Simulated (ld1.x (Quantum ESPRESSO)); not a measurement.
**Changing the settings of an ultrasoft potential for V**

One potential is built and tested. Then one design choice at a time is changed, to learn what it costs or gains.

Program: ld1.x (Quantum ESPRESSO) 7.5. Reference atom: LDA (PZ), scalar-relativistic, spherical and spin-unpolarised. All values are calculated.

2 further runs of the same task are left out: 2 that didn't finish.

### Step 1. The design

Typed settings, in words:

| Item | Value |
| --- | --- |
| element | vanadium (V, Z = 23) |
| type | ultrasoft |
| frozen core | [Ar] |
| valence charge | 5 |
| reference configuration | 3d4 4s1 4p0 |
| partial waves | 4s (bound): rcut 2.30, rcutus 2.85 bohr; 4s channel at 0.35 Ry: rcut 2.30, rcutus 2.85 bohr; 4p (bound, empty): rcut 2.70, rcutus 3.55 bohr; 4p channel at 3.4 Ry: rcut 2.70, rcutus 3.55 bohr; 3d (bound): rcut 1.60, rcutus 2.05 bohr; 3d channel at 0.55 Ry: rcut 1.60, rcutus 2.05 bohr |
| local potential | all-electron potential smoothed inside 1.95 bohr (lloc = -1) |
| core correction | Bessel-smoothed model core, default radius (core density twice the valence density) |
| augmentation charge | PSQ, radius 1.20 bohr |

The outer shells as boxes (Hund's rule for the drawing; the calculation is spin-unpolarised):

```
[Ar] core
3d [↑ ][↑ ][↑ ][↑ ][  ]
4s [↑ ]
4p [  ][  ][  ]
```

An earlier all-electron run gives the scale for the radii.

All-electron outer shells of the reference configuration (LDA (PZ), scalar-relativistic, ld1.x):

```json
{"shell": "3s", "level (eV)": "-66.17", "outermost node (bohr)": "0.38", "outermost maximum (bohr)": "0.82"}
{"shell": "3p", "level (eV)": "-40.44", "outermost node (bohr)": "0.35", "outermost maximum (bohr)": "0.85"}
{"shell": "4s", "level (eV)": "-4.05", "outermost node (bohr)": "1.19", "outermost maximum (bohr)": "2.86"}
{"shell": "3d", "level (eV)": "-2.63", "outermost node (bohr)": "–", "outermost maximum (bohr)": "0.92"}
{"shell": "4p", "level (eV)": "-1.14", "outermost node (bohr)": "1.33", "outermost maximum (bohr)": "4.01"}
```

### Step 2. Generation of the first potential

V.in

```
 &input
   title='V', zed=23., rel=1, dft='PZ', iswitch=3,
   config='[Ar] 3d4 4s1 4p0',
   nld=3, rlderiv=3.85, eminld=-2.0, emaxld=5.0, deld=0.02
 /
 &inputp
   pseudotype=3, tm=.true., lloc=-1, rcloc=1.95,
   nlcc=.true., new_core_ps=.true.,
   which_augfun='PSQ', rmatch_augfun=1.20,
   file_pseudopw='V.UPF', file_wfcaegen='ae.wfc', file_wfcncgen='nc.wfc', file_beta='beta', file_chi='chi', file_wfcusgen='us.wfc'
 /
6
4S  1  0   1.00   0.00  2.30  2.85  0.0
4S  1  0   0.00   0.35  2.30  2.85  0.0
4P  2  1   0.00   0.00  2.70  3.55  0.0
4P  2  1   0.00   3.40  2.70  3.55  0.0
3D  3  2   4.00   0.00  1.60  2.05  0.0
3D  3  2   0.00   0.55  1.60  2.05  0.0
 &test
   configts(1)='3d4 4s1 4p0'
 /
```

Started as:

```console
$ ld1.x < V.in > V.out
```

What the program wrote to V.out (without the banner and most projector matrices):

```text
     Program LD1 v.7.5
     --------------------------- All-electron run ----------------------------

     V
     scalar relativistic calculation

     atomic number is 23.00
     dft =PZ   lsd =0 sic =0 latt =0  beta=0.20 tr2=1.0E-14
     Exchange-correlation= PZ
                           (   1   1   0   0   0   0   0)
     mesh =1181 r(mesh) = 100.93793 a.u. xmin = -7.00 dx = 0.01250
     1 Ry =  13.60569312 eV, c = 137.03599908

     n l     nl                  e(Ry)          e(Ha)          e(eV)
     1 0     1S 1( 2.00)      -393.0403      -196.5202     -5347.5862
     2 0     2S 1( 2.00)       -43.8729       -21.9364      -596.9206
     2 1     2P 1( 6.00)       -36.6557       -18.3279      -498.7264
     3 0     3S 1( 2.00)        -4.8633        -2.4317       -66.1688
     3 1     3P 1( 6.00)        -2.9722        -1.4861       -40.4382
     3 2     3D 1( 4.00)        -0.1931        -0.0965        -2.6267
     4 0     4S 1( 1.00)        -0.2975        -0.1487        -4.0476
     4 1     4P 1( 0.00)        -0.0838        -0.0419        -1.1395

     final scf error:  3.4E-15 reached in  30 iterations

     Etot =   -1894.076606 Ry,    -947.038303 Ha,  -25770.225050 eV

     Ekin =    1910.577427 Ry,     955.288713 Ha,   25994.730157 eV
     Encl =   -4517.778842 Ry,   -2258.889421 Ha,  -61467.512524 eV
     Eh   =     799.667965 Ry,     399.833983 Ha,   10880.036939 eV
     Exc  =     -86.543156 Ry,     -43.271578 Ha,   -1177.479622 eV

     normalization and overlap integrals

     s(1S/1S) =  1.000000  <r> =   0.0666  <r2> =    0.0060  r(max) =   0.0435
     s(2S/2S) =  1.000000  <r> =   0.3091  <r2> =    0.1129  r(max) =   0.2565
     s(2P/2P) =  1.000000  <r> =   0.2744  <r2> =    0.0928  r(max) =   0.2074
     s(3S/3S) =  1.000000  <r> =   0.9557  <r2> =    1.0566  r(max) =   0.8204
     s(3P/3P) =  1.000000  <r> =   1.0287  <r2> =    1.2530  r(max) =   0.8517
     s(3D/3D) =  1.000000  <r> =   1.6866  <r2> =    4.1149  r(max) =   0.9181
     s(4S/4S) =  1.000000  <r> =   3.5345  <r2> =   14.5258  r(max) =   2.8634
     s(4P/4P) =  1.000000  <r> =   5.1404  <r2> =   31.4676  r(max) =   4.0129

     ------------------------ End of All-electron run ------------------------

     --------------------- Generating US pseudopotential ---------------------

      Generating local potential from pseudized AE potential:
      Matching radius rcloc =   1.9500

      Local pseudo, rcloc= 1.944 Estimated cut-off energy=     6.52 Ry

      Computing core charge for nlcc:

       r > 1.42 : true rho core
      Core charge pseudized with two Bessel functions
      Integrated core pseudo-charge :   9.35
      Wfc-us  4S rcutus= 2.828  Estimated cut-off energy=     5.53 Ry
      Wfc-us  4S rcutus= 2.828  Estimated cut-off energy=     6.70 Ry
      Wfc-us  4P rcutus= 3.541  Estimated cut-off energy=     5.87 Ry
      Wfc-us  4P rcutus= 3.541  Estimated cut-off energy=     6.76 Ry
      Wfc-us  3D rcutus= 2.043  Estimated cut-off energy=    27.55 Ry
      Wfc-us  3D rcutus= 2.043  Estimated cut-off energy=    41.64 Ry

     Q pseudized with Bessel functions
     Expected ecutrho=     267.9190 due to l1=  2   l2=  2

     ------------------- End of pseudopotential generation -------------------

     [... the all-electron block is printed once more ...]


     Computing logarithmic derivative in   3.84116
     Computing logarithmic derivative in   3.84116
     Computing the partial wave expansion
     R is outside the sphere for l=    0 j= 0.00
     R is outside the sphere for l=    0 j= 0.00
     R is outside the sphere for l=    1 j= 0.00
     R is outside the sphere for l=    1 j= 0.00
     R is outside the sphere for l=    2 j= 0.00
     R is outside the sphere for l=    2 j= 0.00

     ---------------------- Testing the pseudopotential ----------------------

     V
     scalar relativistic calculation

     atomic number is 23.00   valence charge is  5.00
     dft =PZ   lsd =0 sic =0 latt =0  beta=0.20 tr2=1.0E-14
     mesh =1181 r(mesh) = 100.93793 xmin = -7.00 dx = 0.01250

     n l     nl             e AE (Ry)        e PS (Ry)    De AE-PS (Ry)
     3 2     3D   1( 4.00)       -0.19306       -0.19306        0.00000
     1 0     4S   1( 1.00)       -0.29749       -0.29749        0.00000
     2 1     4P   1( 0.00)       -0.08375       -0.08375        0.00000

     eps = 3.9E-16  iter =  6

     Etot =   -1894.076606 Ry,    -947.038303 Ha,  -25770.225050 eV
     Etotps =   -26.836166 Ry,     -13.418083 Ha,    -365.124632 eV

     Ekin =       7.972932 Ry,       3.986466 Ha,     108.477261 eV
     Encl =     -32.679138 Ry,     -16.339569 Ha,    -444.622329 eV
     Ehrt =      11.993272 Ry,       5.996636 Ha,     163.176784 eV
     Ecxc =     -20.110843 Ry,     -10.055421 Ha,    -273.621957 eV
     (Ecc =     -14.173291 Ry,      -7.086645 Ha,    -192.837442 eV)
     Epseu=       5.987612 Ry,       2.993806 Ha,      81.465608 eV

     ---------------------- End of pseudopotential test ----------------------
```

It took 1.9 s on 1 thread, shared host. This counts the later configuration tests of the new file too.

All-electron and pseudo partial waves u(r) = r·R(r), from the program's wave files:

| r (bohr) | 3d AE | 3d PS | 4p AE | 4p PS |
| --- | --- | --- | --- | --- |
| 0.178 | 0.1273 | 0.0049 | 0.0935 | 0.0034 |
| 0.355 | 0.3993 | 0.0367 | -0.0109 | 0.0135 |
| 0.533 | 0.6107 | 0.1110 | -0.1223 | 0.0300 |
| 0.710 | 0.7203 | 0.2240 | -0.1636 | 0.0519 |
| 0.888 | 0.7536 | 0.3570 | -0.1467 | 0.0786 |
| 1.065 | 0.7416 | 0.4797 | -0.0967 | 0.1089 |
| 1.243 | 0.7067 | 0.5675 | -0.0318 | 0.1418 |
| 1.420 | 0.6621 | 0.6065 | 0.0363 | 0.1759 |
| 1.598 | 0.6143 | 0.6006 | 0.1025 | 0.2105 |
| 1.775 | 0.5674 | 0.5664 | 0.1632 | 0.2443 |
| 1.953 | 0.5226 | 0.5226 | 0.2178 | 0.2769 |
| 2.130 | 0.4810 | 0.4810 | 0.2656 | 0.3072 |
| 2.308 | 0.4425 | 0.4425 | 0.3071 | 0.3352 |
| 2.485 | 0.4074 | 0.4074 | 0.3424 | 0.3603 |
| 2.662 | 0.3752 | 0.3752 | 0.3720 | 0.3826 |
| 2.840 | 0.3457 | 0.3457 | 0.3966 | 0.4021 |
| 3.018 | 0.3186 | 0.3186 | 0.4164 | 0.4188 |
| 3.195 | 0.2939 | 0.2939 | 0.4319 | 0.4327 |
| 3.373 | 0.2711 | 0.2711 | 0.4437 | 0.4438 |
| 3.550 | 0.2503 | 0.2503 | 0.4519 | 0.4519 |
| 3.728 | 0.2310 | 0.2310 | 0.4571 | 0.4571 |
| 3.905 | 0.2134 | 0.2134 | 0.4595 | 0.4595 |
| 4.083 | 0.1970 | 0.1970 | 0.4595 | 0.4595 |
| 4.260 | 0.1819 | 0.1819 | 0.4574 | 0.4574 |
| 4.438 | 0.1680 | 0.1680 | 0.4535 | 0.4535 |
| 4.615 | 0.1552 | 0.1552 | 0.4479 | 0.4479 |

### Step 3. Configuration tests

V.test.in

```
 &input
   title='V', zed=23., rel=1, dft='PZ', iswitch=2,
   config='[Ar] 3d4 4s1 4p0'
 /
 &test
   file_pseudo='V.UPF', nconf=10,
   configts(1)='3d4 4s1 4p0',
   configts(2)='3d3 4s2 4p0',
   configts(3)='3d3 4s1 4p0',
   configts(4)='3d3 4s0 4p0',
   configts(5)='3d3 4s1.5 4p0',
   configts(6)='3d2 4s0 4p0',
   configts(7)='3d3 4s0 4p1',
   configts(8)='3d3.5 4s1.5 4p0',
   configts(9)='3d4 4s1 4p0', lsdts(9)=1,
   configts(10)='3d3 4s2 4p0', lsdts(10)=1
 /
```

Started as:

```console
$ ld1.x < V.test.in > V.test.out
```

V.test.out, the pseudopotential blocks, each with the warnings that came before it:

```text
     ---------------------- Testing the pseudopotential ----------------------

     V
     scalar relativistic calculation

     atomic number is 23.00   valence charge is  5.00
     dft =PZ   lsd =0 sic =0 latt =0  beta=0.20 tr2=1.0E-14
     mesh =1181 r(mesh) = 100.93793 xmin = -7.00 dx = 0.01250

     n l     nl             e AE (Ry)        e PS (Ry)    De AE-PS (Ry)
     3 2     3D   1( 4.00)       -0.19306       -0.19306        0.00000
     1 0     4S   1( 1.00)       -0.29749       -0.29749        0.00000
     2 1     4P   1( 0.00)       -0.08375       -0.08375        0.00000

     eps = 3.9E-16  iter =  6

     Etot =   -1894.076606 Ry,    -947.038303 Ha,  -25770.225050 eV
     Etotps =   -26.836166 Ry,     -13.418083 Ha,    -365.124632 eV

     Ekin =       7.972932 Ry,       3.986466 Ha,     108.477261 eV
     Encl =     -32.679138 Ry,     -16.339569 Ha,    -444.622329 eV
     Ehrt =      11.993272 Ry,       5.996636 Ha,     163.176784 eV
     Ecxc =     -20.110843 Ry,     -10.055421 Ha,    -273.621957 eV
     (Ecc =     -14.173291 Ry,      -7.086645 Ha,    -192.837442 eV)
     Epseu=       5.987612 Ry,       2.993806 Ha,      81.465608 eV

     ---------------------- End of pseudopotential test ----------------------

     ---------------------- Testing the pseudopotential ----------------------

     V
     scalar relativistic calculation

     atomic number is 23.00   valence charge is  5.00
     dft =PZ   lsd =0 sic =0 latt =0  beta=0.20 tr2=1.0E-14
     mesh =1181 r(mesh) = 100.93793 xmin = -7.00 dx = 0.01250

     n l     nl             e AE (Ry)        e PS (Ry)    De AE-PS (Ry)
     3 2     3D   1( 3.00)       -0.39543       -0.40788        0.01245  !
     1 0     4S   1( 2.00)       -0.35668       -0.35668       -0.00000
     2 1     4P   1( 0.00)       -0.11246       -0.11211       -0.00034

     eps = 9.8E-15  iter = 13

     Etot =   -1894.116398 Ry,    -947.058199 Ha,  -25770.766454 eV
     Etotps =   -26.870888 Ry,     -13.435444 Ha,    -365.597061 eV
     dEtot_ae =      -0.039792 Ry
     dEtot_ps =      -0.034723 Ry,   Delta E=      -0.005070 Ry

     Ekin =       6.908775 Ry,       3.454388 Ha,      93.998673 eV
     Encl =     -31.091779 Ry,     -15.545890 Ha,    -423.025204 eV
     Ehrt =      11.158061 Ry,       5.579030 Ha,     151.813153 eV
     Ecxc =     -19.733259 Ry,      -9.866630 Ha,    -268.484669 eV
     (Ecc =     -14.173291 Ry,      -7.086645 Ha,    -192.837442 eV)
     Epseu=       5.887314 Ry,       2.943657 Ha,      80.100987 eV

     ---------------------- End of pseudopotential test ----------------------

     ---------------------- Testing the pseudopotential ----------------------

     V
     scalar relativistic calculation

     atomic number is 23.00   valence charge is  5.00
     dft =PZ   lsd =0 sic =0 latt =0  beta=0.20 tr2=1.0E-14
     mesh =1181 r(mesh) = 100.93793 xmin = -7.00 dx = 0.01250

     n l     nl             e AE (Ry)        e PS (Ry)    De AE-PS (Ry)
     3 2     3D   1( 3.00)       -0.94936       -0.96688        0.01753  !
     1 0     4S   1( 1.00)       -0.82069       -0.82236        0.00167
     2 1     4P   1( 0.00)       -0.51586       -0.51693        0.00107

     eps = 5.2E-15  iter = 10

     Etot =   -1893.532739 Ry,    -946.766369 Ha,  -25762.825365 eV
     Etotps =   -26.286444 Ry,     -13.143222 Ha,    -357.645290 eV
     dEtot_ae =       0.543867 Ry
     dEtot_ps =       0.549722 Ry,   Delta E=      -0.005855 Ry

     Ekin =       6.926918 Ry,       3.463459 Ha,      94.245519 eV
     Encl =     -28.247372 Ry,     -14.123686 Ha,    -384.325080 eV
     Ehrt =       8.683288 Ry,       4.341644 Ha,     118.142158 eV
     Ecxc =     -19.383066 Ry,      -9.691533 Ha,    -263.720050 eV
     (Ecc =     -14.173291 Ry,      -7.086645 Ha,    -192.837442 eV)
     Epseu=       5.733788 Ry,       2.866894 Ha,      78.012163 eV

     ---------------------- End of pseudopotential test ----------------------

     ---------------------- Testing the pseudopotential ----------------------

     V
     scalar relativistic calculation

     atomic number is 23.00   valence charge is  5.00
     dft =PZ   lsd =0 sic =0 latt =0  beta=0.20 tr2=1.0E-14
     mesh =1181 r(mesh) = 100.93793 xmin = -7.00 dx = 0.01250

     n l     nl             e AE (Ry)        e PS (Ry)    De AE-PS (Ry)
     3 2     3D   1( 3.00)       -1.58646       -1.61582        0.02936  !
     1 0     4S   1( 0.00)       -1.31493       -1.32059        0.00566  !
     2 1     4P   1( 0.00)       -0.95100       -0.95572        0.00472

     eps = 7.8E-16  iter =  9

     Etot =   -1892.463673 Ry,    -946.231837 Ha,  -25748.279986 eV
     Etotps =   -25.213969 Ry,     -12.606985 Ha,    -343.053530 eV
     dEtot_ae =       1.612932 Ry
     dEtot_ps =       1.622196 Ry,   Delta E=      -0.009264 Ry

     Ekin =       6.869186 Ry,       3.434593 Ha,      93.460030 eV
     Encl =     -24.887599 Ry,     -12.443799 Ha,    -338.613034 eV
     Ehrt =       6.392396 Ry,       3.196198 Ha,      86.972975 eV
     Ecxc =     -19.011029 Ry,      -9.505515 Ha,    -258.658227 eV
     (Ecc =     -14.173291 Ry,      -7.086645 Ha,    -192.837442 eV)
     Epseu=       5.423077 Ry,       2.711539 Ha,      73.784726 eV

     ---------------------- End of pseudopotential test ----------------------

     ---------------------- Testing the pseudopotential ----------------------

     V
     scalar relativistic calculation

     atomic number is 23.00   valence charge is  5.00
     dft =PZ   lsd =0 sic =0 latt =0  beta=0.20 tr2=1.0E-14
     mesh =1181 r(mesh) = 100.93793 xmin = -7.00 dx = 0.01250

     n l     nl             e AE (Ry)        e PS (Ry)    De AE-PS (Ry)
     3 2     3D   1( 3.00)       -0.66007       -0.67454        0.01448  !
     1 0     4S   1( 1.50)       -0.58122       -0.58191        0.00069
     2 1     4P   1( 0.00)       -0.30525       -0.30543        0.00018

     eps = 6.2E-15  iter = 18

     Etot =   -1893.882671 Ry,    -946.941335 Ha,  -25767.586426 eV
     Etotps =   -26.636978 Ry,     -13.318489 Ha,    -362.414554 eV
     dEtot_ae =       0.193935 Ry
     dEtot_ps =       0.199187 Ry,   Delta E=      -0.005252 Ry

     Ekin =       6.927271 Ry,       3.463636 Ha,      94.250326 eV
     Encl =     -29.740825 Ry,     -14.870413 Ha,    -404.644540 eV
     Ehrt =       9.912819 Ry,       4.956410 Ha,     134.870778 eV
     Ecxc =     -19.564342 Ry,      -9.782171 Ha,    -266.186427 eV
     (Ecc =     -14.173291 Ry,      -7.086645 Ha,    -192.837442 eV)
     Epseu=       5.828098 Ry,       2.914049 Ha,      79.295309 eV

     ---------------------- End of pseudopotential test ----------------------

     Warning: n=3, l=2 expected 0 nodes, found 1
     ---------------------- Testing the pseudopotential ----------------------

     V
     scalar relativistic calculation

     atomic number is 23.00   valence charge is  5.00
     dft =PZ   lsd =0 sic =0 latt =0  beta=0.20 tr2=1.0E-14
     mesh =1181 r(mesh) = 100.93793 xmin = -7.00 dx = 0.01250

     n l     nl             e AE (Ry)        e PS (Ry)    De AE-PS (Ry)
     3 2     3D   1( 2.00)       -2.73507       -2.86701        0.13194  !
     1 0     4S   1( 0.00)       -2.03454       -2.15310        0.11856  !
     2 1     4P   1( 0.00)       -1.59207       -1.63174        0.03967  !

     eps = 2.9E-15  iter =  8

     Etot =   -1890.320566 Ry,    -945.160283 Ha,  -25719.121524 eV
     Etotps =   -22.996667 Ry,     -11.498333 Ha,    -312.885589 eV
     dEtot_ae =       3.756040 Ry
     dEtot_ps =       3.839499 Ry,   Delta E=      -0.083459 Ry

     Ekin =       5.018920 Ry,       2.509460 Ha,      68.285887 eV
     Encl =     -17.733126 Ry,      -8.866563 Ha,    -241.271470 eV
     Ehrt =       3.189601 Ry,       1.594801 Ha,      43.396734 eV
     Ecxc =     -17.692628 Ry,      -8.846314 Ha,    -240.720463 eV
     (Ecc =     -14.173291 Ry,      -7.086645 Ha,    -192.837442 eV)
     Epseu=       4.220566 Ry,       2.110283 Ha,      57.423724 eV

     ---------------------- End of pseudopotential test ----------------------

     ---------------------- Testing the pseudopotential ----------------------

     V
     scalar relativistic calculation

     atomic number is 23.00   valence charge is  5.00
     dft =PZ   lsd =0 sic =0 latt =0  beta=0.20 tr2=1.0E-14
     mesh =1181 r(mesh) = 100.93793 xmin = -7.00 dx = 0.01250

     n l     nl             e AE (Ry)        e PS (Ry)    De AE-PS (Ry)
     3 2     3D   1( 3.00)       -1.03469       -1.05455        0.01987  !
     1 0     4S   1( 0.00)       -0.87336       -0.87523        0.00188
     2 1     4P   1( 1.00)       -0.56350       -0.56474        0.00124

     eps = 6.6E-16  iter =  9

     Etot =   -1893.225740 Ry,    -946.612870 Ha,  -25758.648432 eV
     Etotps =   -25.978813 Ry,     -12.989406 Ha,    -353.459751 eV
     dEtot_ae =       0.850866 Ry
     dEtot_ps =       0.857353 Ry,   Delta E=      -0.006487 Ry

     Ekin =       7.203708 Ry,       3.601854 Ha,      98.011443 eV
     Encl =     -27.763681 Ry,     -13.881840 Ha,    -377.744121 eV
     Ehrt =       8.354741 Ry,       4.177371 Ha,     113.672043 eV
     Ecxc =     -19.301443 Ry,      -9.650721 Ha,    -262.609506 eV
     (Ecc =     -14.173291 Ry,      -7.086645 Ha,    -192.837442 eV)
     Epseu=       5.527862 Ry,       2.763931 Ha,      75.210390 eV

     ---------------------- End of pseudopotential test ----------------------

     ---------------------- Testing the pseudopotential ----------------------

     V
     scalar relativistic calculation

     atomic number is 23.00   valence charge is  5.00
     dft =PZ   lsd =0 sic =0 latt =0  beta=0.20 tr2=1.0E-14
     mesh =1181 r(mesh) = 100.93793 xmin = -7.00 dx = 0.01250

     n l     nl             e AE (Ry)        e PS (Ry)    De AE-PS (Ry)
     3 2     3D   1( 3.50)       -0.28037       -0.28442        0.00405
     1 0     4S   1( 1.50)       -0.32378       -0.32325       -0.00053
     2 1     4P   1( 0.00)       -0.09612       -0.09571       -0.00041

     eps = 6.6E-16  iter = 11

     Etot =   -1894.114374 Ry,    -947.057187 Ha,  -25770.738911 eV
     Etotps =   -26.872965 Ry,     -13.436482 Ha,    -365.625310 eV
     dEtot_ae =      -0.037768 Ry
     dEtot_ps =      -0.036799 Ry,   Delta E=      -0.000969 Ry

     Ekin =       7.485849 Ry,       3.742925 Ha,     101.850165 eV
     Encl =     -31.987669 Ry,     -15.993834 Ha,    -435.214401 eV
     Ehrt =      11.617163 Ry,       5.808582 Ha,     158.059557 eV
     Ecxc =     -19.946169 Ry,      -9.973084 Ha,    -271.381450 eV
     (Ecc =     -14.173291 Ry,      -7.086645 Ha,    -192.837442 eV)
     Epseu=       5.957860 Ry,       2.978930 Ha,      81.060820 eV

     ---------------------- End of pseudopotential test ----------------------

     ---------------------- Testing the pseudopotential ----------------------

     V
     scalar relativistic calculation

     atomic number is 23.00   valence charge is  5.00
     dft =PZ   lsd =1 sic =0 latt =0  beta=0.20 tr2=1.0E-14
     mesh =1181 r(mesh) = 100.93793 xmin = -7.00 dx = 0.01250

     n l     nl             e AE (Ry)        e PS (Ry)    De AE-PS (Ry)
     3 2     3D   1( 4.00)       -0.23730       -0.23673       -0.00057
     1 0     4S   1( 1.00)       -0.32849       -0.32878        0.00030
     2 1     4P   1( 0.00)       -0.10002       -0.10012        0.00010
     3 2     3D   2( 0.00)       -0.03119       -0.02798       -0.00321
     1 0     4S   2( 0.00)       -0.17979       -0.17925       -0.00054
     2 1     4P   2( 0.00)       -0.01831       -0.01818       -0.00013

     eps = 6.8E-15  iter = 10

     Etot =   -1894.307001 Ry,    -947.153501 Ha,  -25773.359743 eV
     Etotps =   -27.069635 Ry,     -13.534817 Ha,    -368.301145 eV
     dEtot_ae =      -0.230396 Ry
     dEtot_ps =      -0.233469 Ry,   Delta E=       0.003074 Ry

     Ekin =       8.076784 Ry,       4.038392 Ha,     109.890250 eV
     Encl =     -33.010229 Ry,     -16.505114 Ha,    -449.127044 eV
     Ehrt =      12.203166 Ry,       6.101583 Ha,     166.032531 eV
     Ecxc =     -20.422660 Ry,     -10.211330 Ha,    -277.864440 eV
     (Ecc =     -14.173291 Ry,      -7.086645 Ha,    -192.837442 eV)
     Epseu=       6.083303 Ry,       3.041652 Ha,      82.767558 eV

     ---------------------- End of pseudopotential test ----------------------
```

1 test gave no usable energy difference; the test run stopped with "negative rho".

The tests as a table, with energies relative to 3d4 4s1 4p0. Spin-polarised rows fill open shells by Hund's rule and count from the unpolarised reference. A star marks tests that logged a warning.

| valence configuration | charge | ΔE all-electron (eV) | error AE − PS (meV) |
| --- | --- | --- | --- |
| 3d3 4s2 4p0 | 0 | -0.541 | -69 |
| 3d3 4s1 4p0 | +1 | 7.400 | -80 |
| 3d3 4s0 4p0 | +2 | 21.945 | -126 |
| 3d3 4s1.5 4p0 | +0.5 | 2.639 | -71 |
| 3d2 4s0 4p0 * | +3 | 51.104 | -1136 |
| 3d3 4s0 4p1 | +1 | 11.577 | -88 |
| 3d3.5 4s1.5 4p0 | 0 | -0.514 | -13 |
| 3d4 4s1 4p0 (spin-polarised) | 0 | -3.135 | +42 |

(Part 1 of 2 ends here.)
